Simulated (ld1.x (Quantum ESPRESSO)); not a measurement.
# Iron: generating and testing a TM potential

Aim: build the potential from the settings below, then test how well it stands in for the atom: other configurations, scattering, ghost states and the plane-wave cutoff that it needs.

Program: ld1.x (Quantum ESPRESSO) 7.5. Reference atom: LDA (PZ), scalar-relativistic, spherical and spin-unpolarised. All values are calculated.

1 further run of the same task is left out (it didn't finish).

## (1) Starting point

The settings as typed:

```json
{"element": "iron (Fe, Z = 26)", "type": "norm-conserving Troullier–Martins (Kleinman–Bylander form)", "frozen core": "[Ne]", "valence charge": "16", "reference configuration": "3s2 3p6 3d6 4s0 4p0 (charge +2)", "partial waves": "3s (bound): rc 1.84 bohr; 3p (bound): rc 1.52 bohr; 3d (bound): rc 2.44 bohr", "local potential": "all-electron potential smoothed inside 1.66 bohr (lloc = -1)", "core correction": "Bessel-smoothed model core inside 1.10 bohr"}
```

## (2) Generating the potential

Input file Fe.in:

```
 &input
   title='Fe', zed=26., rel=1, dft='PZ', iswitch=3,
   config='[Ar] 3d6 4s0 4p0',
   nld=3, rlderiv=2.65, eminld=-10.0, emaxld=5.0, deld=0.04
 /
 &inputp
   pseudotype=2, tm=.true., lloc=-1, rcloc=1.66,
   nlcc=.true., new_core_ps=.true., rcore=1.10,
   file_pseudopw='Fe.UPF', file_wfcaegen='ae.wfc', file_wfcncgen='nc.wfc', file_beta='beta', file_chi='chi'
 /
3
3S  1  0   2.00   0.00  1.84  1.84  0.0
3P  2  1   6.00   0.00  1.52  1.52  0.0
3D  3  2   6.00   0.00  2.44  2.44  0.0
 &test
   configts(1)='3s2 3p6 3d6 4s0 4p0'
 /
```

Run with:

```
ld1.x < Fe.in > Fe.out
```

The output, Fe.out (without the banner and most projector matrices):

```text
     Program LD1 v.7.5
     --------------------------- All-electron run ----------------------------

     Fe
     scalar relativistic calculation

     atomic number is 26.00
     dft =PZ   lsd =0 sic =0 latt =0  beta=0.20 tr2=1.0E-14
     Exchange-correlation= PZ
                           (   1   1   0   0   0   0   0)
     mesh =1191 r(mesh) = 101.18024 a.u. xmin = -7.00 dx = 0.01250
     1 Ry =  13.60569312 eV, c = 137.03599908

     n l     nl                  e(Ry)          e(Ha)          e(eV)
     1 0     1S 1( 2.00)      -514.6398      -257.3199     -7002.0317
     2 0     2S 1( 2.00)       -61.4572       -30.7286      -836.1684
     2 1     2P 1( 6.00)       -52.6478       -26.3239      -716.3100
     3 0     3S 1( 2.00)        -8.2355        -4.1177      -112.0494
     3 1     3P 1( 6.00)        -5.7680        -2.8840       -78.4775
     3 2     3D 1( 6.00)        -1.9133        -0.9567       -26.0323
     4 0     4S 1( 0.00)        -1.4968        -0.7484       -20.3646
     4 1     4P 1( 0.00)        -1.0527        -0.5263       -14.3227

     final scf error:  1.6E-15 reached in  25 iterations

     Etot =   -2538.498203 Ry,   -1269.249101 Ha,  -34538.027538 eV

     Ekin =    2567.742896 Ry,    1283.871448 Ha,   34935.921855 eV
     Encl =   -6042.668437 Ry,   -3021.334219 Ha,  -82214.692398 eV
     Eh   =    1042.087005 Ry,     521.043502 Ha,   14178.315994 eV
     Exc  =    -105.659666 Ry,     -52.829833 Ha,   -1437.572988 eV

     normalization and overlap integrals

     s(1S/1S) =  1.000000  <r> =   0.0586  <r2> =    0.0046  r(max) =   0.0385
     s(2S/2S) =  1.000000  <r> =   0.2675  <r2> =    0.0845  r(max) =   0.2241
     s(2P/2P) =  1.000000  <r> =   0.2358  <r2> =    0.0683  r(max) =   0.1790
     s(3S/3S) =  1.000000  <r> =   0.8129  <r2> =    0.7635  r(max) =   0.6990
     s(3P/3P) =  1.000000  <r> =   0.8589  <r2> =    0.8708  r(max) =   0.7167
     s(3D/3D) =  1.000000  <r> =   1.0797  <r2> =    1.5123  r(max) =   0.7078
     s(4S/4S) =  1.000000  <r> =   2.4720  <r2> =    6.9273  r(max) =   2.1531
     s(4P/4P) =  1.000000  <r> =   2.9428  <r2> =    9.8705  r(max) =   2.5330

     ------------------------ End of All-electron run ------------------------

     --------------------- Generating NC pseudopotential ---------------------

      Generating local potential from pseudized AE potential:
      Matching radius rcloc =   1.6600

      Local pseudo, rcloc= 1.677 Estimated cut-off energy=     8.25 Ry

      Computing core charge for nlcc:

       r > 1.11 : true rho core
      Core charge pseudized with two Bessel functions
      Integrated core pseudo-charge :   0.02

      Wfc   3S  rcut= 1.853  Using Troullier-Martins method

      Wfc   3P  rcut= 1.517  Using Troullier-Martins method

      Wfc   3D  rcut= 2.440  Using Troullier-Martins method

     ------------------- End of pseudopotential generation -------------------

     [... the all-electron block is printed once more ...]


     Computing logarithmic derivative in   2.64633
     Computing logarithmic derivative in   2.64633
     Computing the partial wave expansion
     R is outside the sphere for l=    0 j= 0.00
     R is outside the sphere for l=    1 j= 0.00
     R is outside the sphere for l=    2 j= 0.00

     ---------------------- Testing the pseudopotential ----------------------

     Fe
     scalar relativistic calculation

     atomic number is 26.00   valence charge is 16.00
     dft =PZ   lsd =0 sic =0 latt =0  beta=0.20 tr2=1.0E-14
     mesh =1191 r(mesh) = 101.18024 xmin = -7.00 dx = 0.01250

     n l     nl             e AE (Ry)        e PS (Ry)    De AE-PS (Ry)
     1 0     3S   1( 2.00)       -8.23548       -8.23548       -0.00000
     2 1     3P   1( 6.00)       -5.76799       -5.76799        0.00000
     3 2     3D   1( 6.00)       -1.91334       -1.91334        0.00000
     2 0     4S   1( 0.00)       -1.49677       -1.54753        0.05076  !
     3 1     4P   1( 0.00)       -1.05270       -1.03566       -0.01704  !

     eps = 1.0E-17  iter =  6

     Etot =   -2538.498203 Ry,   -1269.249101 Ha,  -34538.027538 eV
     Etotps =  -231.909020 Ry,    -115.954510 Ha,   -3155.282965 eV

     Ekin =     100.334120 Ry,      50.167060 Ha,    1365.115248 eV
     Encl =    -427.919657 Ry,    -213.959829 Ha,   -5822.143539 eV
     Ehrt =     176.460084 Ry,      88.230042 Ha,    2400.861753 eV
     Ecxc =     -22.759881 Ry,     -11.379941 Ha,    -309.663957 eV
     (Ecc =      -0.007837 Ry,      -0.003919 Ha,      -0.106628 eV)
     Epseu=     -58.023686 Ry,     -29.011843 Ha,    -789.452471 eV

     ---------------------- End of pseudopotential test ----------------------
```

Wall time 1.4 s (1 thread, shared host). This counts the later configuration tests of the new file too.

All-electron and pseudo partial waves u(r) = r·R(r), from the program's wave files:

| r (bohr) | 3d AE | 3d PS |
| --- | --- | --- |
| 0.122 | 0.1101 | 0.0080 |
| 0.244 | 0.3965 | 0.0602 |
| 0.366 | 0.6647 | 0.1829 |
| 0.488 | 0.8388 | 0.3732 |
| 0.610 | 0.9212 | 0.5991 |
| 0.732 | 0.9369 | 0.8122 |
| 0.854 | 0.9115 | 0.9675 |
| 0.976 | 0.8633 | 1.0399 |
| 1.098 | 0.8041 | 1.0306 |
| 1.220 | 0.7408 | 0.9599 |
| 1.342 | 0.6772 | 0.8559 |
| 1.464 | 0.6156 | 0.7429 |
| 1.586 | 0.5571 | 0.6373 |
| 1.708 | 0.5024 | 0.5467 |
| 1.830 | 0.4517 | 0.4725 |
| 1.952 | 0.4050 | 0.4129 |
| 2.074 | 0.3622 | 0.3643 |
| 2.196 | 0.3233 | 0.3236 |
| 2.318 | 0.2879 | 0.2879 |
| 2.440 | 0.2559 | 0.2559 |
| 2.562 | 0.2270 | 0.2270 |
| 2.684 | 0.2011 | 0.2011 |
| 2.806 | 0.1778 | 0.1778 |
| 2.928 | 0.1570 | 0.1570 |
| 3.050 | 0.1384 | 0.1384 |
| 3.172 | 0.1219 | 0.1219 |

(Part 1 of 2 ends here.)
